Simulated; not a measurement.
# YLu2F: a trial structure relaxed

The task: take a trial cell of YLu2F to zero force and stress.

Method: DFT PBE, scalar-relativistic, plane waves, PAW.

## 1. The system as given

It takes space group I4/mmm (No. 139, tetragonal). Conventional cell: a = 6.032 Å, b = 6.032 Å, c = 5.524 Å, α = 90.00°, β = 90.00°, γ = 90.00°. Y (site symmetry 4/mmm) is surrounded by 2 F at 2.76 Å and 4 Lu at 3.02 Å. Lu (site symmetry mmm) has 2 Lu at 2.76 Å and 2 Y at 3.02 Å and 2 F at 3.02 Å in its first shell of neighbours. F (site symmetry 4/mmm) is surrounded by 2 Y at 2.76 Å and 4 Lu at 3.02 Å.

Structure file:

```cif
data_structure
_symmetry_space_group_name_H-M 'P 1'
_symmetry_Int_Tables_number 1
_cell_length_a 5.0818
_cell_length_b 5.0818
_cell_length_c 5.0818
_cell_angle_alpha 107.184
_cell_angle_beta 107.184
_cell_angle_gamma 114.148
_cell_volume 100.52
loop_
_atom_site_label
_atom_site_type_symbol
_atom_site_fract_x
_atom_site_fract_y
_atom_site_fract_z
_atom_site_occupancy
Y1 Y 0.00000 0.00000 0.00000 1
Lu1 Lu 0.50000 0.00000 0.50000 1
Lu2 Lu 0.00000 0.50000 0.50000 1
F1 F 0.50000 0.50000 0.00000 1
```

A structure generator made this guess: random cell by space group and Wyckoff sites (I4/mmm, No. 139). Lengths come from tabulated atomic sizes and are only a guess.

## 2. A first look at the guess

The input, input.yaml:

```yaml
crystal:
  lattice:
    - [-3.01620758, 3.01620758, 2.76224214]
    - [3.01620758, -3.01620758, 2.76224214]
    - [3.01620758, 3.01620758, -2.76224214]
  atoms:
    - { symbol: "Y", position: [0.0, 0.0, 0.0] }
    - { symbol: Lu, position: [0.5, 0.0, 0.5] }
    - { symbol: Lu, position: [0.0, 0.5, 0.5] }
    - { symbol: F, position: [0.5, 0.5, 0.0] }
basis:
  ecutwfc: 420
kpoints:
  mp_grid: { grid: [4, 4, 4] }
hamiltonian:
  xc: pbe
scf:
  occupations: { method: gaussian, width: 0.1 }
  lower_state_search: "off"
output:
  forces: true
  stress: true
  eigenvalues: true
```

Started as:

```sh
$ dft run input.yaml --threads 1 --pin off --max-ram 2560MiB --backend cpu --events-out ev --progress --plain --runs-dir out
```

Log, cut to the lines that bear on the results:

```text
[...]
SCF converged after 9 iterations
Free energy (F): -34119.622212 eV
[...]
E sigma→0 (E₀):  -34119.614814 eV
Entropy (-TS):   -0.014796 eV (-3.699 meV/atom)
Fermi energy:    11.196897 eV
[...]
--- Forces (eV/Å), atoms counted from 1 ---
  atom   1  Y     -0.00000000     0.00000000     0.00000000
  atom   2  Lu     0.00000000     0.00000000     0.00000000
  atom   3  Lu     0.00000000     0.00000000     0.00000000
  atom   4  F      0.00000000     0.00000000     0.00000000
[...]
--- Stress (GPa, compression-positive) ---
        0.098607       0.000000      -0.000000
        0.000000       0.098607       0.000000
        0.000000      -0.000000       5.126104
  P = ⅓ Tr σ = 1.7744 GPa (17.744 kbar)
--- Band table (eV; the first three rows and the last of 13) ---
[...]
```

Wall time 5.1 s (1 thread of Arm Neoverse V1, shared host); peak memory 0.38 GiB.

From the probe: pressure 1.8 GPa, largest force 0.00 eV/Å, gap on this mesh none (metal). A guess like this is first relaxed loosely on the coarse mesh.

## 3. A loose first relaxation

Changes to input.yaml since step 2:

```diff
@@ -23 +23,6 @@
   eigenvalues: true
+relax:
+  adjacent_minimum: "off"
+  f_tol: 0.04
+  max_steps: 70
+  cell: { stress_tol: 0.4 }
```

Started as:

```sh
$ dft run input.yaml --threads 1 --pin off --max-ram 2560MiB --backend cpu --events-out ev --progress --plain --runs-dir out
```

Log:

```text
Warning: RAYON_NUM_THREADS=1 ignored (pool sized by the plan → 1); use --threads N
Engine: dft, aarch64-unknown-linux-gnu
Pseudopotentials: kind: paw
Pseudopotential: Y, paw, valence charge 11, recommended cutoff 420 eV (normal), Y.paw
Pseudopotential: Lu, paw, valence charge 25, recommended cutoff 420 eV (normal), Lu.paw
Pseudopotential: F, paw, valence charge 7, recommended cutoff 420 eV (normal), F.paw
Functional definition: PBE
  parameter kappa = 0.804
  parameter beta = 0.06672455060314922
  exchange = pbe_x(kappa = kappa, mu = beta*pi^2/3)
  correlation = pbe_c(beta = beta)
Crystal: 4 atoms, lattice volume = 100.518 Å³
Basis set: ecut = 420 eV, 1985 PW (Γ), exchange–correlation on 72×72×72 points (8 copies of the dense FFT grid, shifted against one another)
Bands: 41, of which v1, the nominal top of the filled ones, is band 34 counted from 1 (33 counted from 0)
Symmetry: 16 space group operations
Space group: I4/mmm (ITA 139), of the structure as read, at distance tolerance 4.6e-5 Å
k-points: 13 of 64
Non-local potential: Y, projectors of the file, l = 0: 3, l = 1: 2, l = 2: 2, l = 3: 1
Non-local potential: Lu, projectors of the file, l = 0: 3, l = 1: 2, l = 2: 2, l = 3: 3
Non-local potential: F, projectors of the file, l = 0: 2, l = 1: 2, l = 2: 1
PAW form: soft (Blöchl's): semilocal exchange-correlation on the pseudo side does not see the compensation charge
PAW one-centre angular grid: Y, 590 points (default); XC on 64 Gauss nodes
PAW one-centre angular grid: Lu, 590 points (default); XC on 64 Gauss nodes
PAW one-centre angular grid: F, 110 points (default); XC on 64 Gauss nodes
Initial density: superposition of atomic densities (neutral atoms: chi_scale 0, normalization atom), corrected by the library's trained network
Initial wavefunctions: pseudopotential atomic-orbital guess
Functional: x = pbe(κ = 0.804, μ = 0.2195149727645171), c = pbe(β = 0.06672455060314922)
SCF iter   1: F=—  HF=-34119.626136 eV  |F-HF|=—  |Δ(HF+E_count)|=         —  Δρ=4.85e-3  dr2=2.04e-2  ethr=1.77e-3  ⟨swp⟩=6.5  Hψ=2342  notcnv=0
preconditioner: auto → Kerker (q_TF=auto, 2.556 Å⁻¹)  [metal: Δε(μ)=0.070 eV  Ē_g=12.919 eV  σ=0.100 eV  W_gap=0.36  n_scr=18 (ndim 8)  ℏωp=29.2 eV  f_vac=0.000  D(μ)=2.83/eV (n_scr^D=16)]
SCF iter   2: F=—  HF=-34119.622133 eV  |F-HF|=—  |Δ(HF+E_count)|=   4.00e-3  Δρ=3.02e-3  dr2=9.33e-3  ethr=3.00e-5  ⟨swp⟩=2.5  Hψ=1114  notcnv=0  defer=3
SCF iter   3: F=—  HF=-34119.625149 eV  |F-HF|=—  |Δ(HF+E_count)|=   3.02e-3  Δρ=1.86e-3  dr2=2.50e-3  ethr=1.37e-5  ⟨swp⟩=3.0  Hψ=1098  notcnv=0  defer=4
SCF iter   4: F=—  HF=-34119.622164 eV  |F-HF|=—  |Δ(HF+E_count)|=   2.98e-3  Δρ=5.51e-4  dr2=3.16e-4  ethr=3.68e-6  ⟨swp⟩=3.2  Hψ=1290  notcnv=0  defer=3
SCF iter   5: F=—  HF=-34119.622208 eV  |F-HF|=—  |Δ(HF+E_count)|=   4.44e-5  Δρ=2.88e-4  dr2=7.67e-5  ethr=4.65e-7  ⟨swp⟩=2.3  Hψ=919  notcnv=0  defer=3
SCF iter   6: F=—  HF=-34119.622212 eV  |F-HF|=—  |Δ(HF+E_count)|=   4.06e-6  Δρ=1.18e-4  dr2=1.23e-5  ethr=1.13e-7  ⟨swp⟩=2.0  Hψ=850  notcnv=0  defer=3
SCF iter   7: F=—  HF=-34119.622213 eV  |F-HF|=—  |Δ(HF+E_count)|=   1.16e-6  Δρ=5.95e-5  dr2=2.23e-6  ethr=1.82e-8  ⟨swp⟩=3.1  Hψ=1121  notcnv=0  defer=3
SCF iter   8: F=—  HF=-34119.622213 eV  |F-HF|=—  |Δ(HF+E_count)|=   8.08e-7  Δρ=2.01e-5  dr2=2.66e-7  ethr=3.28e-9  ⟨swp⟩=2.2  Hψ=859  notcnv=0  defer=3
SCF iter   9: F=-34119.622212 eV  HF=-34119.622212 eV  |F-HF|=1.76e-8  |Δ(HF+E_count)|=   1.27e-7  Δρ=4.85e-6  dr2=1.97e-8  ethr=1.47e-10  ⟨swp⟩=13.0  Hψ=3474  notcnv=0
SCF 1 converged in 9 iterations: F = -34119.622212 eV  dr2 = 1.97e-8
relax step   1: F+E_penalty+E_count = -34119.62221239 eV  Δ(F+E_penalty+E_count) = +0.000e0 eV  max|allowed force component| = 8.754e-29 eV/Å  Δτ_max = 0.0000 Å  P = +1.774 GPa  Ω = 100.518 Å³  (9 SCF iters, dr2 threshold 1.00e-7 eV, accepted)
Crystal: 4 atoms, lattice volume = 105.772 Å³
Basis set: ecut = 420 eV, 2065 PW (Γ), exchange–correlation on 72×72×72 points (8 copies of the dense FFT grid, shifted against one another)
Initial density: handed on by an earlier stage of this run
Initial wavefunctions: those handed on with the density
iter 1 solved again at ethr=4.83e-4 eV; its pass at ethr=3.10e-3 eV (dr2=3.28e-1 eV) is discarded
SCF iter   1: F=—  HF=-34119.786920 eV  |F-HF|=—  |Δ(HF+E_count)|=         —  Δρ=1.30e-2  dr2=3.26e-1  ethr=4.83e-4  ⟨swp⟩=1.9  Hψ=3780  notcnv=0
preconditioner: auto → Kerker (q_TF=auto, 2.535 Å⁻¹)  [metal: Δε(μ)=0.077 eV  Ē_g=12.909 eV  σ=0.100 eV  W_gap=0.40  n_scr=18 (ndim 8)  ℏωp=28.4 eV  f_vac=0.000  D(μ)=2.75/eV (n_scr^D=18)]
SCF iter   2: F=—  HF=-34119.723579 eV  |F-HF|=—  |Δ(HF+E_count)|=   6.33e-2  Δρ=5.77e-3  dr2=7.07e-2  ethr=4.80e-4  ⟨swp⟩=2.7  Hψ=896  notcnv=0
SCF iter   3: F=—  HF=-34119.707167 eV  |F-HF|=—  |Δ(HF+E_count)|=   1.64e-2  Δρ=2.55e-3  dr2=2.43e-2  ethr=1.04e-4  ⟨swp⟩=2.3  Hψ=926  notcnv=0  defer=2
SCF iter   4: F=—  HF=-34119.700735 eV  |F-HF|=—  |Δ(HF+E_count)|=   6.43e-3  Δρ=1.13e-3  dr2=3.31e-3  ethr=3.57e-5  ⟨swp⟩=2.0  Hψ=680  notcnv=0  defer=2
SCF iter   5: F=—  HF=-34119.700906 eV  |F-HF|=—  |Δ(HF+E_count)|=   1.70e-4  Δρ=7.62e-4  dr2=7.11e-4  ethr=4.86e-6  ⟨swp⟩=3.1  Hψ=1337  notcnv=0  defer=4
SCF iter   6: F=—  HF=-34119.700267 eV  |F-HF|=—  |Δ(HF+E_count)|=   6.39e-4  Δρ=5.11e-4  dr2=2.76e-4  ethr=1.05e-6  ⟨swp⟩=3.1  Hψ=1271  notcnv=0  defer=4
SCF iter   7: F=—  HF=-34119.700250 eV  |F-HF|=—  |Δ(HF+E_count)|=   1.72e-5  Δρ=2.73e-4  dr2=5.15e-5  ethr=4.06e-7  ⟨swp⟩=3.0  Hψ=1215  notcnv=0  defer=4
SCF iter   8: F=—  HF=-34119.700241 eV  |F-HF|=—  |Δ(HF+E_count)|=   9.50e-6  Δρ=1.41e-4  dr2=1.39e-5  ethr=7.57e-8  ⟨swp⟩=2.3  Hψ=970  notcnv=0  defer=4
SCF iter   9: F=—  HF=-34119.700240 eV  |F-HF|=—  |Δ(HF+E_count)|=   5.39e-7  Δρ=4.33e-5  dr2=8.15e-7  ethr=2.05e-8  ⟨swp⟩=2.8  Hψ=1193  notcnv=0  defer=4
SCF iter  10: F=-34119.700240 eV  HF=-34119.700240 eV  |F-HF|=2.11e-8  |Δ(HF+E_count)|=   9.33e-8  Δρ=2.07e-5  dr2=1.56e-7  ethr=5.88e-10  ⟨swp⟩=14.2  Hψ=3695  notcnv=0
SCF 2 converged in 10 iterations: F = -34119.700240 eV  dr2 = 1.56e-7
relax step   2: F+E_penalty+E_count = -34119.70024012 eV  Δ(F+E_penalty+E_count) = -7.803e-2 eV  max|allowed force component| = 4.997e-28 eV/Å  Δτ_max = 0.0000 Å  P = -0.341 GPa  Ω = 105.772 Å³  energy of the carried Pulay correction = -4.833e-3 eV  (10 SCF iters, dr2 threshold 4.00e-7 eV, accepted)
Crystal: 4 atoms, lattice volume = 104.531 Å³
Basis set: ecut = 420 eV, 2053 PW (Γ), exchange–correlation on 72×72×72 points (8 copies of the dense FFT grid, shifted against one another)
iter 1 solved again at ethr=4.08e-5 eV; its pass at ethr=3.10e-3 eV (dr2=2.77e-2 eV) is discarded
SCF iter   1: F=—  HF=-34119.714474 eV  |F-HF|=—  |Δ(HF+E_count)|=         —  Δρ=3.83e-3  dr2=2.83e-2  ethr=4.08e-5  ⟨swp⟩=2.5  Hψ=3513  notcnv=0
preconditioner: auto → Kerker (q_TF=auto, 2.540 Å⁻¹)  [metal: Δε(μ)=0.057 eV  Ē_g=12.887 eV  σ=0.100 eV  W_gap=0.30  n_scr=18 (ndim 8)  ℏωp=28.6 eV  f_vac=0.000  D(μ)=3.14/eV (n_scr^D=18)]
SCF iter   2: F=—  HF=-34119.709466 eV  |F-HF|=—  |Δ(HF+E_count)|=   5.01e-3  Δρ=1.69e-3  dr2=5.24e-3  ethr=4.08e-5  ⟨swp⟩=2.1  Hψ=657  notcnv=0
SCF iter   3: F=—  HF=-34119.708449 eV  |F-HF|=—  |Δ(HF+E_count)|=   1.02e-3  Δρ=6.69e-4  dr2=1.26e-3  ethr=7.71e-6  ⟨swp⟩=2.1  Hψ=772  notcnv=0
SCF iter   4: F=—  HF=-34119.708214 eV  |F-HF|=—  |Δ(HF+E_count)|=   2.34e-4  Δρ=3.40e-4  dr2=2.23e-4  ethr=1.85e-6  ⟨swp⟩=2.0  Hψ=850  notcnv=0
SCF iter   5: F=—  HF=-34119.708165 eV  |F-HF|=—  |Δ(HF+E_count)|=   4.95e-5  Δρ=1.71e-4  dr2=2.72e-5  ethr=3.29e-7  ⟨swp⟩=2.7  Hψ=1107  notcnv=0
SCF iter   6: F=—  HF=-34119.708161 eV  |F-HF|=—  |Δ(HF+E_count)|=   3.34e-6  Δρ=5.60e-5  dr2=3.26e-6  ethr=4.01e-8  ⟨swp⟩=2.7  Hψ=979  notcnv=0
SCF iter   7: F=-34119.708161 eV  HF=-34119.708161 eV  |F-HF|=1.29e-7  |Δ(HF+E_count)|=   2.19e-7  Δρ=1.86e-5  dr2=2.64e-7  ethr=5.88e-10  ⟨swp⟩=9.8  Hψ=4316  notcnv=0
the search or the solves at the SCF's close seem to have found levels that the self-consistency loop had missed (the run counts 1). By its estimate they hold under 1e-12 electrons; where the run keeps them, the occupations were computed again with them
SCF 3 converged in 7 iterations: F = -34119.708161 eV  dr2 = 2.64e-7
relax step   3: F+E_penalty+E_count = -34119.70816133 eV  Δ(F+E_penalty+E_count) = -7.921e-3 eV  max|allowed force component| = 2.663e-28 eV/Å  Δτ_max = 0.0000 Å  P = +0.049 GPa  Ω = 104.531 Å³  energy of the carried Pulay correction = -3.748e-3 eV  (7 SCF iters, dr2 threshold 4.00e-7 eV, accepted)
Initial wavefunctions: pseudopotential atomic-orbital guess (no wavefunctions were taken with the density)
iter 1 solved again at ethr=2.56e-7 eV; its pass at ethr=3.10e-3 eV (dr2=1.74e-4 eV) is discarded
SCF iter   1: F=—  HF=-34119.715709 eV  |F-HF|=—  |Δ(HF+E_count)|=         —  Δρ=4.15e-4  dr2=2.66e-5  ethr=2.56e-7  ⟨swp⟩=5.0  Hψ=4429  notcnv=0
preconditioner: auto → Kerker (q_TF=auto, 2.540 Å⁻¹)  [metal: Δε(μ)=0.005 eV  Ē_g=12.913 eV  σ=0.100 eV  W_gap=0.03  n_scr=18 (ndim 8)  ℏωp=28.6 eV  f_vac=0.000  D(μ)=3.02/eV (n_scr^D=18)]
SCF iter   2: F=—  HF=-34119.715807 eV  |F-HF|=—  |Δ(HF+E_count)|=   9.84e-5  Δρ=1.96e-4  dr2=8.84e-6  ethr=3.91e-8  ⟨swp⟩=2.5  Hψ=893  notcnv=0
SCF iter   3: F=—  HF=-34119.715830 eV  |F-HF|=—  |Δ(HF+E_count)|=   2.33e-5  Δρ=9.80e-5  dr2=1.49e-6  ethr=1.30e-8  ⟨swp⟩=2.0  Hψ=789  notcnv=0
SCF iter   4: F=—  HF=-34119.715842 eV  |F-HF|=—  |Δ(HF+E_count)|=   1.18e-5  Δρ=2.49e-5  dr2=2.70e-7  ethr=2.18e-9  ⟨swp⟩=2.8  Hψ=1217  notcnv=0
SCF iter   5: F=—  HF=-34119.715842 eV  |F-HF|=—  |Δ(HF+E_count)|=   1.72e-7  Δρ=6.44e-6  dr2=4.00e-8  ethr=3.96e-10  ⟨swp⟩=3.0  Hψ=1208  notcnv=0
SCF iter   6: F=—  HF=-34119.715842 eV  |F-HF|=—  |Δ(HF+E_count)|=   1.89e-8  Δρ=2.76e-6  dr2=1.21e-8  ethr=5.89e-11  ⟨swp⟩=2.1  Hψ=976  notcnv=0
SCF iter   7: F=-34119.715842 eV  HF=-34119.715842 eV  |F-HF|=4.66e-10  |Δ(HF+E_count)|=   1.46e-9  Δρ=1.14e-6  dr2=2.25e-9  ethr=3.76e-12  ⟨swp⟩=6.1  Hψ=3119  notcnv=0
SCF 4 converged in 7 iterations: F = -34119.715842 eV  dr2 = 2.25e-9
relax step   4: F+E_penalty+E_count = -34119.71584202 eV  Δ(F+E_penalty+E_count) = -7.681e-3 eV  max|allowed force component| = 2.657e-28 eV/Å  Δτ_max = 0.0000 Å  P = +0.162 GPa  Ω = 104.531 Å³  stress off target by 3.74e-1 GPa  SCF on the basis re-selected at this cell (its energy is not comparable with the rows above)  (7 SCF iters)
basis re-selected at this cell: Δ(F+E_penalty+E_count) = -7.681e-3 eV, ΔP = +0.113 GPa vs the last step (what re-selecting the basis moved, of the pressure what is left beyond the Pulay correction that the steps carried, after the strain that the cell walked since its last selection, with what the two solves' SCF thresholds leave and, on support functions, any second-order correction that the steps lacked; it is no measure of the basis error at this ecutwfc). This SCF's stress stands 3.74e-1 GPa from its target on what of the cell is left free (relax.cell.stress_tol is 4.00e-1 GPa) and its largest allowed force component is 2.66e-28 eV/Å (relax.f_tol is 4.00e-2 eV/Å): within both
SCF converged after 7 iterations
Free energy (F): -34119.715842 eV
Harris-Foulkes:  -34119.715842 eV  (|F-HF|=4.66e-10)
Internal energy: -34119.700745 eV  (E = F + TS)
E sigma→0 (E₀):  -34119.708293 eV
Entropy (-TS):   -0.015097 eV (-3.774 meV/atom)
Fermi energy:    10.683242 eV
--- Per-component energies (eV) ---
  E_band       = -274.424114
  E_kinetic    = 1347.645705
  E_local      = -16121.203643  (includes V_loc(G=0)·N_el)
  E_nonlocal   = 1280.107707
  E_hartree    = 6725.908603
  E_xc         = -687.981963
  E_vxc        = -815.961738  (∫ρ·V_xc dr)
  E_paw        = -17775.427080  (= ΣΔE_a)
  E_vpaw       = 583.168781  (= ΣTr[D̂ρ^β])
  E_aug_tail   = 0.002125  (compensation charges beyond the density's cutoff)
  E_ewald      = -8888.752199
  E_smearing   = -0.015097  (= −TS)
  E_closure    = 0.000000  (closes the sum)
  Σ components = -34119.715842   (vs F -34119.715842, Δ=0.00e0)
--- Forces (eV/Å), atoms counted from 1 ---
  atom   1  Y      0.00000000     0.00000000     0.00000000
  atom   2  Lu    -0.00000000     0.00000000    -0.00000000
  atom   3  Lu     0.00000000    -0.00000000    -0.00000000
  atom   4  F     -0.00000000    -0.00000000     0.00000000
  max |Σ_I F_I| component: 3.31e-28 eV/Å
--- Stress (GPa, compression-positive) ---
        0.056239       0.000000       0.000000
        0.000000       0.056239      -0.000000
        0.000000      -0.000000       0.374365
  P = ⅓ Tr σ = 0.1623 GPa (1.623 kbar)
--- Band table (eV; the first three rows and the last of 13) ---
  k-point 0: bands = ["-45.7851", "-45.7030", "-31.9057", "-17.0385", "-16.5482", "-16.5482", "-16.3857", "-16.3857", "-15.9062", "-12.0847", "-11.9079", "-11.9079", "-11.8849", "5.3756", "5.3986", "5.3986", "5.4376", "5.4583", "5.4583", "5.4746", "5.4831", "5.4831", "5.5063", "5.5094", "5.5111", "5.5111", "5.5304", "6.1917", "6.2394", "6.2734", "6.2734", "9.2561", "9.2561", "9.2601", "10.0596", "10.2900", "12.7172", "14.7877", "15.1779", "15.1779", "15.1831"]
  k-point 1: bands = ["-45.7848", "-45.7032", "-31.9068", "-17.0404", "-16.5388", "-16.5269", "-16.3861", "-16.3694", "-15.9051", "-12.0742", "-11.9628", "-11.9589", "-11.8878", "5.3717", "5.3952", "5.3970", "5.4417", "5.4500", "5.4665", "5.4698", "5.4786", "5.4829", "5.5035", "5.5055", "5.5105", "5.5179", "5.5336", "5.8128", "6.1536", "6.1660", "7.2281", "9.6897", "9.8085", "9.8116", "10.4750", "10.6853", "12.8199", "13.4505", "13.6823", "14.0374", "14.1957"]
  k-point 2: bands = ["-45.7845", "-45.7034", "-31.9079", "-17.0423", "-16.5341", "-16.5078", "-16.3813", "-16.3502", "-15.9040", "-12.0624", "-12.0191", "-12.0105", "-11.8908", "5.3677", "5.3916", "5.3955", "5.4456", "5.4535", "5.4657", "5.4692", "5.4747", "5.4885", "5.5047", "5.5115", "5.5246", "5.5322", "5.5383", "5.6503", "6.0281", "6.0994", "8.3439", "9.8009", "10.2599", "11.1253", "11.2179", "11.5794", "11.9824", "12.4104", "12.5017", "13.2339", "13.5886"]
  k-point 12: bands = ["-45.7840", "-45.7040", "-31.9053", "-17.0476", "-16.5806", "-16.5806", "-16.3599", "-16.3599", "-15.9026", "-12.0822", "-11.9110", "-11.9110", "-11.8887", "5.3603", "5.3958", "5.3958", "5.4544", "5.4581", "5.4649", "5.4649", "5.4694", "5.4694", "5.5004", "5.5141", "5.5291", "5.5291", "5.5404", "6.1268", "6.1401", "6.1401", "8.2828", "9.1936", "10.6808", "10.7185", "10.7185", "10.8630", "11.8526", "12.2527", "12.2527", "12.3146", "14.4452"]
--- Relaxed structure (3 steps of the walk, 3 accepted, 1 SCFs on fresh bases) ---
  F+E_penalty+E_count = -34119.71584202 eV   max|allowed force component| = 2.657e-28 eV/Å   (the final SCF, on the basis selected at the relaxed cell)
  cell:  # Å, volume = 104.5314 Å³
    - [-2.9903471024759893, 2.9903471024759893, 2.922425510741027]
    - [2.9903471024759893, -2.9903471024759893, 2.922425510741027]
    - [2.9903471024759893, 2.9903471024759893, -2.922425510741027]
  atoms:
    - { symbol: Y, position: [-8.71542865711275e-36, 5.176484332825822e-34, 5.2636386193969495e-34] }
    - { symbol: Lu, position: [0.5, -4.448049753569951e-34, 0.5] }
    - { symbol: Lu, position: [-1.5881143395407434e-35, 0.5, 0.5] }
    - { symbol: F, position: [0.5000000000000001, 0.5000000000000001, -1.0767737288922527e-34] }
```

Wall time 24 s (1 thread of Arm Neoverse V1, shared host); peak memory 0.4 GiB.

Step by step:

```
step  E - E(step 1) (eV/cell)  largest force component (eV/Å)  pressure (GPa)  volume (Å³)
   1                   0.0000                          0.0000            1.77       100.52
   2                  -0.0780                          0.0000           -0.34       105.77
   3                  -0.0859                          0.0000            0.05       104.53
   4                  -0.0936                          0.0000            0.16       104.53
```

Step 1 is the start. Step 4 repeats the geometry before it on a plane-wave basis chosen anew for that cell, so its energy need not be comparable with the rows above.

Lengths and angles in the start's conventional setting:

|  | before | after | change |
| --- | --- | --- | --- |
| a (Å) | 6.032 | 5.981 | -0.9 % |
| b (Å) | 6.032 | 5.981 | -0.9 % |
| c (Å) | 5.524 | 5.845 | +5.8 % |
| volume (Å³/atom) | 25.13 | 26.13 | +4.0 % |
| shortest distance (Å) | 2.762 | 2.922 | +5.8 % |
| space group (0.01 Å) | I4/mmm | I4/mmm | same |

The run keeps the 16 symmetry operations of the start, so it could not have lowered the symmetry.

(Continued in part 2 of 2.)
